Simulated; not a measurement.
# HfSn3O8: a closer look at a trial structure

The task, for HfSn3O8: get its elastic tensor and locate the band edges and the effective masses.

Program: an electronic-structure code. Level of theory: DFT PBE, scalar-relativistic, plane waves, PAW. These are calculated values, not measurements.

1 further run of the same task is left out (set aside as unsound or not needed). Runs told in other sessions of the task aren't counted.

### 1 The starting structure

It takes space group Cm (No. 8, monoclinic). The conventional cell has a = 11.326 Å, b = 4.021 Å, c = 8.045 Å, α = 90.00°, β = 110.93°, γ = 90.00°. Hf (site symmetry m) has 6 O at 2.07 to 2.15 Å in its first shell of neighbours. Sn (site symmetry m) is surrounded by 6 O at 2.07 to 2.13 Å. Sn (site symmetry m) has 6 O at 2.07 to 2.11 Å in its first shell of neighbours. Sn (site symmetry m) has 6 O at 2.08 to 2.12 Å in its first shell of neighbours. O (site symmetry m) has 2 Hf at 2.08 Å and 1 Sn at 2.11 Å in its first shell of neighbours. Around O (site symmetry m) lie 1 Hf at 2.07 Å and 2 Sn at 2.08 to 2.13 Å. O (site symmetry m) has 1 Hf at 2.08 Å and 2 Sn at 2.09 to 2.11 Å in its first shell of neighbours. O (site symmetry m) is surrounded by 3 Sn at 2.08 to 2.12 Å. Only part of the 12 independent sites is listed.

As a file:

```cif
data_structure
_symmetry_space_group_name_H-M 'Cm'
_symmetry_Int_Tables_number 8
_cell_length_a 11.3264
_cell_length_b 4.0214
_cell_length_c 8.0454
_cell_angle_alpha 90.000
_cell_angle_beta 110.932
_cell_angle_gamma 90.000
_cell_volume 342.27
loop_
_atom_site_label
_atom_site_type_symbol
_atom_site_symmetry_multiplicity
_atom_site_Wyckoff_symbol
_atom_site_fract_x
_atom_site_fract_y
_atom_site_fract_z
_atom_site_occupancy
Hf1 Hf 2 a 0.62013 0.50000 0.06151 1
Sn1 Sn 2 a 0.87628 0.50000 0.43828 1
Sn2 Sn 2 a 0.87028 0.50000 0.93759 1
Sn3 Sn 2 a 0.62660 0.50000 0.56251 1
O1 O 2 a 0.56959 0.00000 0.03615 1
O2 O 2 a 0.67487 0.50000 0.33616 1
O3 O 2 a 0.67124 0.50000 0.83793 1
O4 O 2 a 0.57691 0.00000 0.53760 1
O5 O 2 a 0.82578 0.50000 0.66325 1
O6 O 2 a 0.91839 0.00000 0.96193 1
O7 O 2 a 0.92608 0.00000 0.46354 1
O8 O 2 a 0.82309 0.50000 0.16356 1
```

It is the end of an earlier relaxation with the same method, from a generated guess; it needn't be the stable form of this composition. At a tolerance of 0.02 Å it has space group Cm (No. 8); it has 14.26 Å³/atom, an uncorrected energy of -2.02 eV/atom over the elements and, on its mesh, gap 2.10 eV.

### 2 Strained cells: the elastic tensor

input.yaml

```yaml
crystal:
  lattice:
    - [5.6591981591, -2.0109908432, 0.0025575491]
    - [5.6591981591, 2.0109908432, 0.0025575491]
    - [-2.8688561463, 0.0, 7.5173937936]
  atoms:
    - { symbol: Hf, position: [0.120122616, 0.120122616, 0.0618021933] }
    - { symbol: Sn, position: [0.3762833064, 0.3762833064, 0.4379866918] }
    - { symbol: Sn, position: [0.3702811858, 0.3702811858, 0.9372963962] }
    - { symbol: Sn, position: [0.1265910752, 0.1265910752, 0.5627759871] }
    - { symbol: O, position: [0.5696134211, 0.5696134211, 0.0367315868] }
    - { symbol: O, position: [0.1748541465, 0.1748541465, 0.3363037223] }
    - { symbol: O, position: [0.1712085131, 0.1712085131, 0.8380734213] }
    - { symbol: O, position: [0.5769339348, 0.5769339348, 0.5381488677] }
    - { symbol: O, position: [0.3257960009, 0.3257960009, 0.6631056778] }
    - { symbol: O, position: [0.9183694576, 0.9183694576, 0.9614040337] }
    - { symbol: O, position: [0.9260586076, 0.9260586076, 0.4629615729] }
    - { symbol: O, position: [0.323133735, 0.323133735, 0.163410849] }
basis:
  ecutwfc: 420
kpoints:
  mp_grid: { grid: [8, 8, 4] }
hamiltonian:
  xc: pbe
scf:
  occupations: { method: fixed }
output:
  forces: true
  stress: true
  eigenvalues: true
  polarization: {}
elastic:
  mode: relaxed_ion
  stencil: two_point
```

On the command line:

```bash
$ dft run input.yaml --threads 4 --pin off --max-ram 8192MiB --backend cpu --events-out ev --progress --plain --runs-dir out
```

Output:

```text
Warning: RAYON_NUM_THREADS=4 ignored (pool sized by the plan → 4); use --threads N
Engine: dft, x86_64-unknown-linux-gnu
Pseudopotentials: kind: paw
Pseudopotential: Hf, paw, valence charge 26, recommended cutoff 420 eV (normal), Hf.paw
Pseudopotential: Sn, paw, valence charge 14, recommended cutoff 420 eV (normal), Sn.paw
Pseudopotential: O, paw, valence charge 6, recommended cutoff 420 eV (normal), O.paw
Functional definition: PBE
  parameter kappa = 0.804
  parameter beta = 0.06672455060314922
  exchange = pbe_x(kappa = kappa, mu = beta*pi^2/3)
  correlation = pbe_c(beta = beta)
Crystal: 12 atoms, lattice volume = 171.134 Å³
Basis set: ecut = 420 eV, 3331 PW (Γ), exchange–correlation on 90×90×108 points (8 copies of the dense FFT grid, shifted against one another)
Bands: 70, of which v1, the nominal top of the filled ones, is band 58 counted from 1 (57 counted from 0)
Symmetry: 2 space group operations
Space group: Cm (ITA 8), of the structure as read, at distance tolerance 5.6e-5 Å
k-points: 78 of 256 (time reversal used)
Non-local potential: Hf, projectors of the file, l = 0: 3, l = 1: 2, l = 2: 2, l = 3: 3
Non-local potential: Sn, projectors of the file, l = 0: 2, l = 1: 2, l = 2: 2, l = 3: 2
Non-local potential: O, projectors of the file, l = 0: 2, l = 1: 2, l = 2: 1
PAW form: soft (Blöchl's): semilocal exchange-correlation on the pseudo side does not see the compensation charge
PAW one-centre angular grid: Hf, 590 points (default); XC on 64 Gauss nodes
PAW one-centre angular grid: Sn, 590 points (default); XC on 64 Gauss nodes
PAW one-centre angular grid: O, 110 points (default); XC on 64 Gauss nodes
Initial density: superposition of atomic densities (neutral atoms: chi_scale 0, normalization atom), corrected by the library's trained network
Initial wavefunctions: pseudopotential atomic-orbital guess
Functional: x = pbe(κ = 0.804, μ = 0.2195149727645171), c = pbe(β = 0.06672455060314922)
SCF iter   1: F=—  HF=-38338.034850 eV  |F-HF|=—  |Δ(HF+E_count)|=         —  Δρ=2.38e-3  dr2=8.93e-3  ethr=1.77e-3  ⟨swp⟩=4.6  Hψ=18446  notcnv=0  defer=780
preconditioner: auto → Resta (q_TF=auto, 2.557 Å⁻¹)  ε∞=3.7  [insulator: Δε(μ)=2.110 eV  Ē_g=18.312 eV  n_scr=56 (ndim 8)  ℏωp=30.3 eV  f_vac=0.166  ε∞_Penn≈3.7]
SCF iter   2: F=—  HF=-38338.039550 eV  |F-HF|=—  |Δ(HF+E_count)|=   4.70e-3  Δρ=1.31e-3  dr2=1.96e-3  ethr=7.70e-6  ⟨swp⟩=2.2  Hψ=10836  notcnv=0  defer=780
SCF iter   3: F=—  HF=-38338.040370 eV  |F-HF|=—  |Δ(HF+E_count)|=   8.20e-4  Δρ=6.40e-4  dr2=7.40e-4  ethr=1.69e-6  ⟨swp⟩=2.0  Hψ=8139  notcnv=0  defer=780
SCF iter   4: F=—  HF=-38338.040433 eV  |F-HF|=—  |Δ(HF+E_count)|=   6.33e-5  Δρ=1.40e-4  dr2=3.71e-5  ethr=6.38e-7  ⟨swp⟩=2.0  Hψ=6844  notcnv=0  defer=776
SCF iter   5: F=—  HF=-38338.040367 eV  |F-HF|=—  |Δ(HF+E_count)|=   6.55e-5  Δρ=7.71e-5  dr2=9.95e-6  ethr=3.20e-8  ⟨swp⟩=2.0  Hψ=9481  notcnv=0  defer=525
SCF iter   6: F=—  HF=-38338.040562 eV  |F-HF|=—  |Δ(HF+E_count)|=   1.94e-4  Δρ=3.99e-5  dr2=2.57e-6  ethr=8.58e-9  ⟨swp⟩=2.0  Hψ=9403  notcnv=0  defer=503
SCF iter   7: F=—  HF=-38338.040562 eV  |F-HF|=—  |Δ(HF+E_count)|=   1.97e-7  Δρ=1.24e-5  dr2=3.26e-7  ethr=2.22e-9  ⟨swp⟩=2.0  Hψ=7804  notcnv=0  defer=503
SCF iter   8: F=—  HF=-38338.040562 eV  |F-HF|=—  |Δ(HF+E_count)|=   3.35e-7  Δρ=7.33e-6  dr2=9.72e-8  ethr=2.81e-10  ⟨swp⟩=2.0  Hψ=9481  notcnv=0  defer=503
SCF iter   9: F=—  HF=-38338.040562 eV  |F-HF|=—  |Δ(HF+E_count)|=   3.92e-8  Δρ=4.26e-6  dr2=2.60e-8  ethr=8.38e-11  ⟨swp⟩=2.0  Hψ=7981  notcnv=0  defer=503
SCF iter  10: F=—  HF=-38338.040562 eV  |F-HF|=—  |Δ(HF+E_count)|=  7.28e-12  Δρ=9.07e-7  dr2=1.51e-9  ethr=2.24e-11  ⟨swp⟩=2.0  Hψ=7613  notcnv=0  defer=503
SCF iter  11: F=—  HF=-38338.040562 eV  |F-HF|=—  |Δ(HF+E_count)|=   2.20e-9  Δρ=7.89e-7  dr2=9.15e-10  ethr=1.30e-12  ⟨swp⟩=2.0  Hψ=9483  notcnv=0  defer=503
SCF iter  12: F=—  HF=-38338.040562 eV  |F-HF|=—  |Δ(HF+E_count)|=  3.64e-11  Δρ=2.80e-7  dr2=1.19e-10  ethr=7.89e-13 (applied; sched 1.00e-12)  ⟨swp⟩=2.0  Hψ=7812  notcnv=0  defer=503
SCF iter  13: F=—  HF=-38338.040562 eV  |F-HF|=—  |Δ(HF+E_count)|=  2.18e-11  Δρ=9.92e-8  dr2=1.41e-11  ethr=1.03e-13 (applied; sched 1.00e-12)  ⟨swp⟩=2.0  Hψ=7794  notcnv=0  defer=503
SCF iter  14: F=—  HF=-38338.040562 eV  |F-HF|=—  |Δ(HF+E_count)|=  1.46e-11  Δρ=3.34e-8  dr2=2.27e-12  ethr=1.22e-14 (applied; sched 1.00e-12)  ⟨swp⟩=2.0  Hψ=9481  notcnv=0  defer=503
SCF iter  15: F=—  HF=-38338.040562 eV  |F-HF|=—  |Δ(HF+E_count)|=    0.00e0  Δρ=1.31e-8  dr2=3.17e-13  ethr=1.96e-15 (applied; sched 1.00e-12)  ⟨swp⟩=2.0  Hψ=9481  notcnv=0  defer=503
SCF iter  16: F=—  HF=-38338.040562 eV  |F-HF|=—  |Δ(HF+E_count)|=    0.00e0  Δρ=1.03e-8  dr2=1.61e-13  ethr=1.00e-12  ⟨swp⟩=13.3  Hψ=27352  notcnv=0
SCF iter  17: F=-38338.040562 eV  HF=-38338.040562 eV  |F-HF|=7.28e-12  |Δ(HF+E_count)|=    0.00e0  Δρ=3.21e-9  dr2=1.82e-14  ethr=1.00e-12  ⟨swp⟩=4.9  Hψ=17339  notcnv=0
SCF 1 converged in 17 iterations: F = -38338.040562 eV  dr2 = 1.82e-14
relax step   1: F+E_penalty+E_count = -38338.04056222 eV  Δ(F+E_penalty+E_count) = +0.000e0 eV  max|allowed force component| = 8.058e-4 eV/Å  Δτ_max = 0.0000 Å  (17 SCF iters, accepted)
[... from here on, the SCF cycles and remarks between the steps are left out ...]
relax step   2: F+E_penalty+E_count = -38338.04056226 eV  Δ(F+E_penalty+E_count) = -3.631e-8 eV  max|allowed force component| = 2.620e-4 eV/Å  Δτ_max = 0.0001 Å  (12 SCF iters, accepted)
relax step   3: F+E_penalty+E_count = -38338.04056226 eV  Δ(F+E_penalty+E_count) = -6.534e-9 eV  max|allowed force component| = 1.540e-4 eV/Å  Δτ_max = 0.0000 Å  (9 SCF iters, accepted)
relax step   4: F+E_penalty+E_count = -38338.04056226 eV  Δ(F+E_penalty+E_count) = -1.091e-9 eV  max|allowed force component| = 2.863e-5 eV/Å  Δτ_max = 0.0000 Å  (9 SCF iters, accepted)
relax step   1: F+E_penalty+E_count = -38338.03980351 eV  Δ(F+E_penalty+E_count) = +0.000e0 eV  max|allowed force component| = 3.226e-2 eV/Å  Δτ_max = 0.0000 Å  (16 SCF iters, accepted)
relax step   2: F+E_penalty+E_count = -38338.04003748 eV  Δ(F+E_penalty+E_count) = -2.340e-4 eV  max|allowed force component| = 2.027e-2 eV/Å  Δτ_max = 0.0025 Å  (13 SCF iters, accepted)
relax step   3: F+E_penalty+E_count = -38338.04006960 eV  Δ(F+E_penalty+E_count) = -3.212e-5 eV  max|allowed force component| = 6.598e-3 eV/Å  Δτ_max = 0.0012 Å  (12 SCF iters, accepted)
relax step   4: F+E_penalty+E_count = -38338.04007279 eV  Δ(F+E_penalty+E_count) = -3.190e-6 eV  max|allowed force component| = 9.482e-4 eV/Å  Δτ_max = 0.0003 Å  (11 SCF iters, accepted)
relax step   5: F+E_penalty+E_count = -38338.04007330 eV  Δ(F+E_penalty+E_count) = -5.113e-7 eV  max|allowed force component| = 5.140e-4 eV/Å  Δτ_max = 0.0006 Å  (10 SCF iters, accepted)
relax step   6: F+E_penalty+E_count = -38338.04007336 eV  Δ(F+E_penalty+E_count) = -6.278e-8 eV  max|allowed force component| = 3.005e-4 eV/Å  Δτ_max = 0.0001 Å  (10 SCF iters, accepted)
relax step   7: F+E_penalty+E_count = -38338.04007335 eV  Δ(F+E_penalty+E_count) = +1.710e-8 eV  max|allowed force component| = 6.557e-4 eV/Å  Δτ_max = 0.0000 Å  (9 SCF iters, rejected (line search))
relax step   8: F+E_penalty+E_count = -38338.04007337 eV  Δ(F+E_penalty+E_count) = -5.180e-9 eV  max|allowed force component| = 2.732e-5 eV/Å  Δτ_max = 0.0000 Å  (9 SCF iters, accepted)
relax step   1: F+E_penalty+E_count = -38338.03980529 eV  Δ(F+E_penalty+E_count) = +0.000e0 eV  max|allowed force component| = 3.165e-2 eV/Å  Δτ_max = 0.0000 Å  (16 SCF iters, accepted)
relax step   2: F+E_penalty+E_count = -38338.04003311 eV  Δ(F+E_penalty+E_count) = -2.278e-4 eV  max|allowed force component| = 2.041e-2 eV/Å  Δτ_max = 0.0025 Å  (13 SCF iters, accepted)
relax step   3: F+E_penalty+E_count = -38338.04006513 eV  Δ(F+E_penalty+E_count) = -3.202e-5 eV  max|allowed force component| = 6.558e-3 eV/Å  Δτ_max = 0.0012 Å  (12 SCF iters, accepted)
relax step   4: F+E_penalty+E_count = -38338.04006829 eV  Δ(F+E_penalty+E_count) = -3.158e-6 eV  max|allowed force component| = 8.799e-4 eV/Å  Δτ_max = 0.0003 Å  (10 SCF iters, accepted)
relax step   5: F+E_penalty+E_count = -38338.04006877 eV  Δ(F+E_penalty+E_count) = -4.802e-7 eV  max|allowed force component| = 9.737e-4 eV/Å  Δτ_max = 0.0007 Å  (10 SCF iters, accepted)
relax step   6: F+E_penalty+E_count = -38338.04006885 eV  Δ(F+E_penalty+E_count) = -8.330e-8 eV  max|allowed force component| = 2.149e-4 eV/Å  Δτ_max = 0.0002 Å  (10 SCF iters, accepted)
relax step   7: F+E_penalty+E_count = -38338.04006886 eV  Δ(F+E_penalty+E_count) = -3.332e-9 eV  max|allowed force component| = 6.374e-5 eV/Å  Δτ_max = 0.0000 Å  (9 SCF iters, accepted)
relax step   8: F+E_penalty+E_count = -38338.04006886 eV  Δ(F+E_penalty+E_count) = -2.983e-10 eV  max|allowed force component| = 2.137e-5 eV/Å  Δτ_max = 0.0000 Å  (10 SCF iters, accepted)
relax step   1: F+E_penalty+E_count = -38338.03976666 eV  Δ(F+E_penalty+E_count) = +0.000e0 eV  max|allowed force component| = 4.854e-2 eV/Å  Δτ_max = 0.0000 Å  (17 SCF iters, accepted)
relax step   2: F+E_penalty+E_count = -38338.03988135 eV  Δ(F+E_penalty+E_count) = -1.147e-4 eV  max|allowed force component| = 8.165e-3 eV/Å  Δτ_max = 0.0018 Å  (13 SCF iters, accepted)
relax step   3: F+E_penalty+E_count = -38338.03989847 eV  Δ(F+E_penalty+E_count) = -1.712e-5 eV  max|allowed force component| = 2.835e-3 eV/Å  Δτ_max = 0.0005 Å  (11 SCF iters, accepted)
relax step   4: F+E_penalty+E_count = -38338.03989974 eV  Δ(F+E_penalty+E_count) = -1.267e-6 eV  max|allowed force component| = 1.610e-3 eV/Å  Δτ_max = 0.0002 Å  (10 SCF iters, accepted)
relax step   5: F+E_penalty+E_count = -38338.03989984 eV  Δ(F+E_penalty+E_count) = -1.051e-7 eV  max|allowed force component| = 1.249e-4 eV/Å  Δτ_max = 0.0001 Å  (9 SCF iters, accepted)
relax step   6: F+E_penalty+E_count = -38338.03989984 eV  Δ(F+E_penalty+E_count) = -2.074e-9 eV  max|allowed force component| = 5.388e-5 eV/Å  Δτ_max = 0.0000 Å  (9 SCF iters, accepted)
relax step   7: F+E_penalty+E_count = -38338.03989984 eV  Δ(F+E_penalty+E_count) = -4.002e-10 eV  max|allowed force component| = 1.921e-5 eV/Å  Δτ_max = 0.0000 Å  (9 SCF iters, accepted)
relax step   1: F+E_penalty+E_count = -38338.03968905 eV  Δ(F+E_penalty+E_count) = +0.000e0 eV  max|allowed force component| = 4.789e-2 eV/Å  Δτ_max = 0.0000 Å  (17 SCF iters, accepted)
relax step   2: F+E_penalty+E_count = -38338.03979966 eV  Δ(F+E_penalty+E_count) = -1.106e-4 eV  max|allowed force component| = 8.356e-3 eV/Å  Δτ_max = 0.0018 Å  (13 SCF iters, accepted)
SCF iter   1: F=—  HF=-38338.039721 eV  |F-HF|=—  |Δ(HF+E_count)|=         —  Δρ=7.33e-5  dr2=4.44e-6  ethr=1.21e-7  ⟨swp⟩=4.0  Hψ=11224  notcnv=0  defer=626
SCF iter   2: F=—  HF=-38338.039818 eV  |F-HF|=—  |Δ(HF+E_count)|=   9.69e-5  Δρ=3.40e-5  dr2=8.30e-7  ethr=3.83e-9  ⟨swp⟩=2.1  Hψ=10418  notcnv=0  defer=504
SCF iter   3: F=—  HF=-38338.039817 eV  |F-HF|=—  |Δ(HF+E_count)|=   1.66e-7  Δρ=1.43e-5  dr2=2.53e-7  ethr=7.16e-10  ⟨swp⟩=2.0  Hψ=9398  notcnv=0  defer=504
SCF iter   4: F=—  HF=-38338.039817 eV  |F-HF|=—  |Δ(HF+E_count)|=   4.63e-8  Δρ=3.61e-6  dr2=2.86e-8  ethr=2.18e-10  ⟨swp⟩=2.0  Hψ=7574  notcnv=0  defer=504
SCF iter   5: F=—  HF=-38338.039817 eV  |F-HF|=—  |Δ(HF+E_count)|=   2.44e-9  Δρ=1.41e-6  dr2=4.15e-9  ethr=2.46e-11  ⟨swp⟩=2.0  Hψ=6829  notcnv=0  defer=504
SCF iter   6: F=—  HF=-38338.039817 eV  |F-HF|=—  |Δ(HF+E_count)|=  1.46e-10  Δρ=8.51e-7  dr2=1.26e-9  ethr=3.57e-12  ⟨swp⟩=2.0  Hψ=7999  notcnv=0  defer=504
SCF iter   7: F=—  HF=-38338.039817 eV  |F-HF|=—  |Δ(HF+E_count)|=  2.04e-10  Δρ=2.09e-7  dr2=1.18e-10  ethr=1.09e-12  ⟨swp⟩=2.0  Hψ=6807  notcnv=0  defer=504
SCF iter   8: F=—  HF=-38338.039817 eV  |F-HF|=—  |Δ(HF+E_count)|=  1.46e-10  Δρ=1.40e-7  dr2=3.06e-11  ethr=1.02e-13 (applied; sched 1.00e-12)  ⟨swp⟩=2.0  Hψ=7975  notcnv=0  defer=504
SCF iter   9: F=—  HF=-38338.039817 eV  |F-HF|=—  |Δ(HF+E_count)|=  2.18e-11  Δρ=4.77e-8  dr2=3.47e-12  ethr=2.64e-14 (applied; sched 1.00e-12)  ⟨swp⟩=2.0  Hψ=7977  notcnv=0  defer=504
SCF iter  10: F=—  HF=-38338.039817 eV  |F-HF|=—  |Δ(HF+E_count)|=  7.28e-12  Δρ=1.47e-8  dr2=3.45e-13  ethr=2.99e-15 (applied; sched 1.00e-12)  ⟨swp⟩=2.0  Hψ=7751  notcnv=0  defer=504
SCF iter  11: F=—  HF=-38338.039817 eV  |F-HF|=—  |Δ(HF+E_count)|=    0.00e0  Δρ=9.76e-9  dr2=1.31e-13  ethr=1.00e-12  ⟨swp⟩=5.0  Hψ=19334  notcnv=0
Step cancelled. What follows is not a result of the run: it is the report of the last solve that finished, which converged after 13 SCF iterations.
Free energy (F): -38338.039800 eV
Harris-Foulkes:  -38338.039800 eV  (|F-HF|=0.00e0)
Internal energy: -38338.039800 eV  (E = F + TS)
E sigma→0 (E₀):  -38338.039800 eV
Fermi energy:    7.239159 eV
--- Per-component energies (eV) ---
  E_band       = -550.100632
  E_kinetic    = 2386.033312
  E_local      = -13454.662185  (includes V_loc(G=0)·N_el)
  E_nonlocal   = -946.227113
  E_hartree    = 6370.167310
  E_xc         = -2026.301553
  E_vxc        = -1295.188520  (∫ρ·V_xc dr)
  E_paw        = -20635.722600  (= ΣΔE_a)
  E_vpaw       = 19.589697  (= ΣTr[D̂ρ^β])
  E_aug_tail   = 0.019548  (compensation charges beyond the density's cutoff)
  E_ewald      = -10031.346519
  E_smearing   = -0.000000  (= −TS)
  E_closure    = 0.000000  (closes the sum)
  Σ components = -38338.039800   (vs F -38338.039800, Δ=0.00e0)
--- Forces (eV/Å), atoms counted from 1 ---
  atom   1  Hf     0.00720546    -0.00000000     0.00177320
  atom   2  Sn    -0.00173722     0.00000000    -0.00118739
  atom   3  Sn    -0.00835581     0.00000000    -0.00259849
  atom   4  Sn     0.00160839    -0.00000000     0.00188060
  atom   5  O     -0.00719023    -0.00000000    -0.00297481
  atom   6  O     -0.00624795     0.00000000    -0.00461400
  atom   7  O     -0.00815904    -0.00000000    -0.00094230
  atom   8  O     -0.00755250     0.00000000    -0.00270658
  atom   9  O      0.00728489    -0.00000000     0.00340344
  atom  10  O      0.00783569    -0.00000000     0.00268610
  atom  11  O      0.00768976    -0.00000000     0.00315597
  atom  12  O      0.00761812     0.00000000     0.00212410
  max |Σ_I F_I| component: 4.48e-7 eV/Å
End of that report.
Error: SIGTERM received: cancelled by the caller after 11 completed SCF iterations
```

It took 8.2 min on 4 threads of Intel Xeon 6975P-C (Granite Rapids), shared host.

It was stopped at the time limit.

[end of part 1 of 2]
